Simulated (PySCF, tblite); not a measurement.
# C4H11BFN: geometry, infrared bands and NMR shifts

Aim: predict the infrared bands and NMR shifts of C4H11BFN (`C=C(F)[C@H](C)[BH2-][NH3+]`).

Programs: tblite 0.8.0 and PySCF 2.14.0, with density-fitted response routines of our own. Each step states its level of theory. These are calculated values for one molecule in the gas phase, unless marked as measured. Atoms count from 0, in the outputs and in this text.

### Step 1. The starting structure

18 atoms, charge 0, multiplicity 1; geometry from: force field or distance geometry start.

Bonds of the start (Å): C0–C1 1.33, C1–F2 1.37, C1–C3 1.47, C3–C4 1.55, C3–B5 1.56, B5–N6 1.51, C0–H7 1.11, C0–H8 1.07, C3–H9 1.10, C4–H10 1.13, C4–H11 1.09, C4–H12 1.11, B5–H13 1.21, B5–H14 1.20, N6–H15 1.07, N6–H16 1.05, N6–H17 1.04.

### Step 2. Optimising the geometry with GFN2-xTB

The job: settings as JSON, then the geometry in Å.

```
{"job": {"kind": "relax", "xc": "GFN2-xTB", "basis": "xTB"}, "charge": 0, "multiplicity": 1}
C     -0.577800     2.034100    -0.108300
C     -1.275900     0.903400    -0.202800
F     -2.548400     0.924600     0.297100
C     -0.752400    -0.343100    -0.767800
C     -0.807900    -1.403000     0.357800
B      0.693200    -0.316300    -1.361600
N      1.804800    -0.046800    -0.381800
H     -1.121400     2.886300     0.350300
H      0.433600     2.121800    -0.457100
H     -1.447300    -0.679100    -1.556800
H     -1.624900    -2.144800     0.132600
H     -0.940000    -0.956400     1.341800
H      0.149600    -1.955800     0.312100
H      0.900400    -1.418900    -1.822800
H      0.805600     0.458800    -2.271600
H      1.461400     0.065000     0.620700
H      2.438200    -0.877800    -0.356600
H      2.400400     0.754200    -0.666600
```

The run is started by

```sh
$ OMP_NUM_THREADS=1 python probes_run.py task.json out
```

This one command runs all jobs of the session in turn.

The log of the run:

```text
step      E/eV     max force
  0    -625.90705    3.826
  1    -626.27892    1.185
  2    -626.34008    0.984
  3    -626.38409    0.473
  4    -626.42680    0.472
  5    -626.45306    0.285
  6    -626.46588    0.290
  7    -626.47798    0.280
  8    -626.48593    0.217
  9    -626.49197    0.234
 10    -626.49729    0.217
 11    -626.50202    0.155
 12    -626.50545    0.131
 13    -626.50799    0.143
 14    -626.51050    0.169
 15    -626.51330    0.135
 16    -626.51574    0.120
 17    -626.51727    0.080
 18    -626.51814    0.100
 19    -626.51881    0.077
 20    -626.51942    0.062
 21    -626.51996    0.061
 22    -626.52050    0.091
 23    -626.52114    0.104
 24    -626.52185    0.076
 25    -626.52255    0.070
 26    -626.52329    0.079
 27    -626.52431    0.118
 28    -626.52614    0.179
 29    -626.52970    0.217
 30    -626.53441    0.212
 31    -626.53927    0.215
 32    -626.54610    0.227
 33    -626.55224    0.371
 34    -626.55455    0.430
 35    -626.56292    0.235
 36    -626.56778    0.139
 37    -626.57456    0.188
 38    -626.57950    0.222
 39    -626.58628    0.196
 40    -626.59217    0.152
 41    -626.59586    0.191
 42    -626.59982    0.199
 43    -626.60394    0.192
 44    -626.60948    0.125
 45    -626.61176    0.132
 46    -626.61662    0.174
 47    -626.62318    0.204
 48    -626.62865    0.186
 49    -626.63263    0.206
 50    -626.63419    0.276
 51    -626.63960    0.141
 52    -626.64365    0.120
 53    -626.64869    0.106
 54    -626.65057    0.105
 55    -626.65208    0.094
 56    -626.65410    0.093
 57    -626.65595    0.086
 58    -626.65733    0.083
 59    -626.65807    0.048
 60    -626.65872    0.067
 61    -626.65967    0.082
 62    -626.66104    0.091
 63    -626.66268    0.096
 64    -626.66445    0.102
 65    -626.66653    0.142
 66    -626.66927    0.167
 67    -626.67264    0.148
 68    -626.67481    0.105
 69    -626.67269    0.308
 70    -626.67688    0.066
 71    -626.67754    0.056
 72    -626.67953    0.076
 73    -626.68070    0.111
 74    -626.68214    0.125
 75    -626.68330    0.092
 76    -626.68436    0.077
 77    -626.68529    0.076
 78    -626.68607    0.084
 79    -626.68674    0.125
 80    -626.68774    0.094
 81    -626.68915    0.093
 82    -626.68993    0.077
 83    -626.69091    0.070
 84    -626.69162    0.060
 85    -626.69220    0.058
 86    -626.69264    0.052
 87    -626.69306    0.044
 88    -626.69346    0.034
 89    -626.69379    0.046
 90    -626.69405    0.048
 91    -626.69429    0.043
 92    -626.69463    0.040
 93    -626.69497    0.038
 94    -626.69531    0.034
 95    -626.69555    0.030
 96    -626.69572    0.025
 97    -626.69588    0.021
 98    -626.69606    0.025
 99    -626.69622    0.026
100    -626.69635    0.033
101    -626.69650    0.035
102    -626.69668    0.037
103    -626.69689    0.035
104    -626.69707    0.036
105    -626.69720    0.037
106    -626.69729    0.031
107    -626.69740    0.024
108    -626.69752    0.026
109    -626.69768    0.028
110    -626.69787    0.028
111    -626.69806    0.033
112    -626.69823    0.027
113    -626.69836    0.028
114    -626.69847    0.033
115    -626.69859    0.034
116    -626.69879    0.034
117    -626.69894    0.029
118    -626.69909    0.028
119    -626.69921    0.027
120    -626.69932    0.025
121    -626.69942    0.024
122    -626.69953    0.024
123    -626.69962    0.021
124    -626.69972    0.025
125    -626.69982    0.024
126    -626.69993    0.024
127    -626.70006    0.027
128    -626.70018    0.029
129    -626.70028    0.031
130    -626.70037    0.026
131    -626.70045    0.023
132    -626.70056    0.028
133    -626.70070    0.031
134    -626.70092    0.033
135    -626.70122    0.041
136    -626.70164    0.049
137    -626.70221    0.053
138    -626.70294    0.062
139    -626.70375    0.083
140    -626.70207    0.258
141    -626.70217    0.360
142    -626.70491    0.098
143    -626.70601    0.079
144    -626.70731    0.105
145    -626.70279    0.534
146    -626.70901    0.079
147    -626.70996    0.074
148    -626.71134    0.261
149    -626.71254    0.084
150    -626.71306    0.077
151    -626.71489    0.258
152    -626.71712    0.083
153    -626.71963    0.083
154    -626.72203    0.293
155    -626.72517    0.169
156    -626.72663    0.122
157    -626.72868    0.159
158    -626.72985    0.112
159    -626.73078    0.067
160    -626.73156    0.101
161    -626.73197    0.077
162    -626.73242    0.084
163    -626.73330    0.083
164    -626.73365    0.103
165    -626.73433    0.077
166    -626.73505    0.102
167    -626.73573    0.116
168    -626.73665    0.115
169    -626.73884    0.139
170    -626.74255    0.173
171    -626.74840    0.295
172    -626.74065    0.496
173    -626.75433    0.358
174    -626.74985    0.529
175    -626.76152    0.119
176    -626.76675    0.233
177    -626.77156    0.203
178    -626.78253    0.309
179    -626.79141    0.250
180    -626.79639    0.503
181    -626.80845    0.265
182    -626.81706    0.178
183    -626.82667    0.489
184    -626.83298    0.227
185    -626.83728    0.139
186    -626.84383    0.315
187    -626.84833    0.169
188    -626.84820    0.289
189    -626.85419    0.154
190    -626.85605    0.105
191    -626.85817    0.123
192    -626.85937    0.156
193    -626.86038    0.105
194    -626.86184    0.137
195    -626.86331    0.113
196    -626.86399    0.099
197    -626.86459    0.095
198    -626.86531    0.063
199    -626.86576    0.074
200    -626.86629    0.058
201    -626.86690    0.081
202    -626.86761    0.109
203    -626.86847    0.151
204    -626.86959    0.167
205    -626.87126    0.183
206    -626.87342    0.109
207    -626.87604    0.153
208    -626.87862    0.146
209    -626.88216    0.209
210    -626.86286    0.762
211    -626.88448    0.078
212    -626.88558    0.066
213    -626.88778    0.247
214    -626.88910    0.104
215    -626.89030    0.067
216    -626.89202    0.142
217    -626.89278    0.079
218    -626.89358    0.071
219    -626.89475    0.118
220    -626.89516    0.059
221    -626.89568    0.063
222    -626.89618    0.054
223    -626.89654    0.072
224    -626.89689    0.052
225    -626.89719    0.042
226    -626.89746    0.044
227    -626.89761    0.060
228    -626.89784    0.036
229    -626.89800    0.028
230    -626.89813    0.026
231    -626.89819    0.022
232    -626.89824    0.012
233    -626.89827    0.017
234    -626.89828    0.013
235    -626.89829    0.009
```

Relaxation path: (not every step is listed)

```
step  energy from step 0 (eV)  largest force (eV/Å)
   0                   0.0000                3.8256
   1                  -0.3719                1.1846
   2                  -0.4330                0.9840
   3                  -0.4770                0.4734
   4                  -0.5197                0.4718
   5                  -0.5460                0.2846
   6                  -0.5588                0.2897
   7                  -0.5709                0.2804
   8                  -0.5789                0.2169
  30                  -0.6274                0.2124
  52                  -0.7366                0.1196
  74                  -0.7751                0.1251
  96                  -0.7887                0.0246
 118                  -0.7920                0.0282
 140                  -0.7950                0.2577
 162                  -0.8254                0.0837
 184                  -0.9259                0.2274
 206                  -0.9664                0.1095
 228                  -0.9908                0.0364
 230                  -0.9911                0.0263
 231                  -0.9911                0.0217
 232                  -0.9912                0.0123
 233                  -0.9912                0.0167
 234                  -0.9912                0.0131
 235                  -0.9912                0.0093
```

Close pairs (by a distance rule), those that changed most:

```
  bond  before (Å)  after (Å)  change (Å)
 B5–N6       1.506      1.636      +0.130
 C3–B5       1.563      1.651      +0.088
N6–H15       1.066      1.017      -0.049
C4–H10       1.126      1.090      -0.036
 C0–H7       1.110      1.076      -0.034
N6–H16       1.045      1.014      -0.031
N6–H17       1.038      1.013      -0.025
B5–H13       1.213      1.190      -0.023
```

The next job starts from the end point, and lists it.

### Step 3. Harmonic vibrations with GFN2-xTB

The job: settings as JSON, then the geometry in Å.

```
{"job": {"kind": "ir", "xc": "GFN2-xTB", "basis": "xTB"}, "charge": 0, "multiplicity": 1}
C     -1.589320     2.058000    -0.511318
C     -0.833173     1.048908    -0.121554
F     -0.181536     1.182163     1.088931
C     -0.524181    -0.226497    -0.814916
C     -0.921024    -1.416469     0.072020
B      1.051072    -0.276831    -1.307685
N      1.960864    -0.334816     0.051129
H     -1.690719     2.951257     0.079897
H     -2.118408     2.013503    -1.443324
H     -1.147429    -0.251715    -1.711437
H     -1.999984    -1.444716     0.223829
H     -0.456026    -1.353527     1.055517
H     -0.618332    -2.348550    -0.399106
H      1.285655    -1.273606    -1.913877
H      1.368702     0.714202    -1.885556
H      1.689107     0.442409     0.647504
H      1.771431    -1.207834     0.531841
H      2.944542    -0.269566    -0.183070
```

The log of the run:

```text
mode    cm-1     km/mol
  1      63.1     13.76
  2     108.5     19.26
  3     169.7      3.13
  4     190.4      6.11
  5     227.0      8.74
  6     243.1      9.85
  7     262.6      8.89
  8     316.0     10.09
  9     425.0      4.37
 10     564.3     16.66
 11     589.6      7.64
 12     655.2     17.63
 13     662.7     36.29
 14     712.1      9.39
 15     749.6      0.89
 16     779.0     33.45
 17     845.4     66.60
 18     857.9     37.47
 19     881.2     32.41
 20     922.4     20.74
 21     998.9     21.54
 22    1009.1     44.73
 23    1043.7     68.97
 24    1100.1    102.12
 25    1111.8     75.19
 26    1208.2    104.24
 27    1228.0     23.13
 28    1235.1    155.61
 29    1249.5    145.34
 30    1297.8      1.22
 31    1388.8      6.65
 32    1408.7      0.83
 33    1484.1     33.63
 34    1494.9     64.13
 35    1509.8      3.39
 36    1525.8      5.05
 37    1720.7    131.97
 38    2465.0    265.20
 39    2474.1    194.64
 40    2976.2     25.77
 41    2997.5     78.43
 42    3009.7     49.65
 43    3033.1     45.02
 44    3121.0     12.81
 45    3170.5     25.13
 46    3396.4     41.30
 47    3425.6     17.37
 48    3447.5     15.32
```

Which atoms move in the most intense modes:

```
cm⁻¹  km/mol                                   atoms
1100   102.1     C3 26 %, H13 15 %, C4 14 %, B5 14 %
1208   104.2               C1 32 %, C3 27 %, H9 12 %
1235   155.6  H15 21 %, H16 18 %, H14 16 %, H17 16 %
1250   145.3            H13 29 %, H14 28 %, H15 11 %
1721   132.0                        C1 55 %, C0 39 %
2465   265.2                      H13 59 %, H14 31 %
2474   194.6                      H14 62 %, H13 34 %
2998    78.4                      H10 46 %, H11 38 %
```

### Step 4. Shielding tensors: PBE0/pcSseg-1

Same as in step 3 but for these lines:

```diff
@@ -1,2 +1,2 @@
-{"job": {"kind": "ir", "xc": "GFN2-xTB", "basis": "xTB"}, "charge": 0, "multiplicity": 1}
+{"job": {"kind": "nmr", "xc": "PBE0", "basis": "pcSseg-1"}, "charge": 0, "multiplicity": 1}
 C     -1.589320     2.058000    -0.511318
```

With the program's defaults for keys left out, this is: GIAO PBE0/pcSseg-1 NMR shielding, non-relativistic, gas phase.

The log of the run:

```text
coarse grid: 14400 points
cycle   1  E = -337.9268273455  dE =  6.533e-01  |g| = 6.055e-01  |ddm| = 3.534e+00
cycle   2  E = -337.9200922022  dE =  6.735e-03  |g| = 6.816e-01  |ddm| = 1.091e+00
cycle   3  E = -338.0144319509  dE = -9.434e-02  |g| = 9.652e-02  |ddm| = 5.251e-01
cycle   4  E = -338.0162899870  dE = -1.858e-03  |g| = 3.653e-02  |ddm| = 1.115e-01
cycle   5  E = -338.0165958193  dE = -3.058e-04  |g| = 1.068e-02  |ddm| = 4.033e-02
cycle   6  E = -338.0166212621  dE = -2.544e-05  |g| = 3.433e-03  |ddm| = 1.197e-02
cycle   7  E = -338.0166237795  dE = -2.517e-06  |g| = 1.009e-03  |ddm| = 3.116e-03
final grid: 137728 points
cycle   8  E = -338.0608364847  dE = -6.252e-05  |g| = 9.976e-03  |ddm| = 3.459e-02
cycle   9  E = -338.0608247133  dE =  1.177e-05  |g| = 1.291e-02  |ddm| = 1.903e-02
cycle  10  E = -338.0608602233  dE = -3.551e-05  |g| = 1.442e-03  |ddm| = 1.034e-02
cycle  11  E = -338.0608605759  dE = -3.527e-07  |g| = 2.827e-04  |ddm| = 1.117e-03
cycle  12  E = -338.0608605882  dE = -1.224e-08  |g| = 1.183e-04  |ddm| = 2.547e-04
cycle  13  E = -338.0608605913  dE = -3.126e-09  |g| = 3.169e-05  |ddm| = 1.147e-04
cycle  14  E = -338.0608605915  dE = -2.033e-10  |g| = 1.222e-05  |ddm| = 4.002e-05
converged SCF energy = -338.0608605915

GIAO shielding tensors (ppm)
atom      isotropic    diamagn.    paramagn.     s11        s22        s33       span
  0 C       97.974     255.733    -157.758      5.226    133.458    155.239    150.013
  1 C       -4.606     253.443    -258.048   -124.326     53.936     56.573    180.899
  2 F      283.329     479.322    -195.992    185.606    294.739    369.643    184.037
  3 C      153.914     247.607     -93.693    143.325    146.035    172.382     29.056
  4 C      170.413     248.664     -78.251    151.546    170.721    188.973     37.427
  5 B      116.641     188.282     -71.640    107.967    118.305    123.652     15.685
  6 N      228.650     316.702     -88.051    213.325    228.662    243.965     30.641
  7 H       27.243      30.138      -2.895     23.949     25.287     32.494      8.545
  8 H       27.352      31.443      -4.091     25.081     25.568     31.407      6.327
  9 H       29.894      33.194      -3.299     26.187     28.671     34.826      8.639
 10 H       30.323      30.098       0.225     25.928     27.882     37.159     11.231
 11 H       30.733      32.356      -1.623     27.103     30.462     34.634      7.530
 12 H       30.703      30.909      -0.205     26.300     28.471     37.338     11.039
 13 H       29.554      31.059      -1.506     26.100     29.540     33.021      6.921
 14 H       29.443      30.402      -0.959     26.140     29.625     32.564      6.424
 15 H       27.687      31.783      -4.096     19.325     26.049     37.686     18.361
 16 H       28.671      30.974      -2.303     22.102     26.940     36.970     14.868
 17 H       29.027      27.687       1.340     22.454     24.362     40.265     17.811
```

Wall time 47 s (1 thread of Arm Neoverse N1, shared host); peak memory 0.79 GiB.

The references, computed at this level on geometries of the same kind, shield at (ppm): 1H TMS 31.72, 13C TMS 186.9, 19F CFCl3 170.9, 15N NH3 267.7, 11B BF3·OEt2 100.1. Their shielding less the atom's gives the shift. The references are single molecules in the gas phase, so shifts against H2O, NH3, PH3, H3PO4 or CFCl3 are not on the usual liquid scales and can be off by tens of ppm. Atoms listed in one row are averaged.

```
        atoms                                     environment  σ (ppm)  δ (ppm)  δ scaled to CDCl3
           C1                 fully substituted alkene carbon     -4.6    191.5              185.0
           C0                            terminal =CH2 carbon     98.0     89.0               84.9
           C3                      allylic sp3 CH bonded to B    153.9     33.0               30.3
           C4                                   methyl carbon    170.4     16.5               14.2
           H7              hydrogen on a terminal =CH2 carbon    27.24     4.47               4.32
           H8              hydrogen on a terminal =CH2 carbon    27.35     4.37               4.22
H15, H16, H17  hydrogen on a donor nitrogen of a Lewis adduct    28.46     3.26                  –
          H14              hydrogen on a boron bonded to C, N    29.44     2.27                  –
          H13              hydrogen on a boron bonded to C, N    29.55     2.16                  –
           H9       hydrogen on an allylic sp3 CH bonded to B    29.89     1.82               1.82
H10, H11, H12                     hydrogen on a methyl carbon    30.59     1.13               1.17
           F2                                vinylic fluorine    283.3   -112.4                  –
           B5                       boron bonded to C, N, 2 H    116.6    -16.6                  –
           N6                donor nitrogen of a Lewis adduct    228.7     39.1                  –
```

The scaled column applies a straight-line fit of computed shieldings to shifts measured in CDCl3, and one for carbons that bear F (root-mean-square error 0.16 ppm for H, 1.9 ppm for C).

The run also stored atomic charges by several schemes (e):

```
atoms  Mulliken    IAO  Hirshfeld  ESP fit
   C0     -0.20  -0.41      -0.15    -0.73
   C1      0.20   0.30       0.09     0.35
   F2     -0.33  -0.31      -0.08    -0.22
   C3     -0.46  -0.25      -0.10     0.05
   C4     -0.24  -0.41      -0.13    -0.36
   B5      0.05  -0.21      -0.03     0.17
   N6     -0.34  -0.42      -0.09    -0.50
```

Mayer bond orders: C0–C1 1.96, C1–F2 0.85, C1–C3 0.98, C3–C4 1.01, C3–B5 0.85, B5–N6 0.61.

### Step 5. What came out

```
                                                              quantity                                         value
                             strongest single infrared mode (GFN2-xTB)                         2465 cm⁻¹, 265 km/mol
                                          zero-point energy (GFN2-xTB)                                 94.0 kcal/mol
                                13C shifts against TMS (PBE0/pcSseg-1)                   191.5, 89.0, 33.0, 16.5 ppm
1H shifts against TMS (PBE0/pcSseg-1, means over atoms taken as alike)  4.47, 4.37, 3.26, 2.27, 2.16, 1.82, 1.13 ppm
                              19F shifts against CFCl3 (PBE0/pcSseg-1)                                    -112.4 ppm
                           11B shifts against BF3·OEt2 (PBE0/pcSseg-1)                                     -16.6 ppm
                                15N shifts against NH3 (PBE0/pcSseg-1)                                      39.1 ppm
```

In words: The optimisation took 235 steps and gained 0.991 eV; among the close pairs (by a distance rule), B5–N6 changed most, from 1.506 to 1.636 Å. All 48 modes are real, so the xTB geometry is a minimum. The strongest single mode, at 2465 cm⁻¹, moves mainly H13 and H14. GFN2-xTB is a fitted tight-binding method: band positions and strengths are rough. Its intensities can rank the bands wrongly.
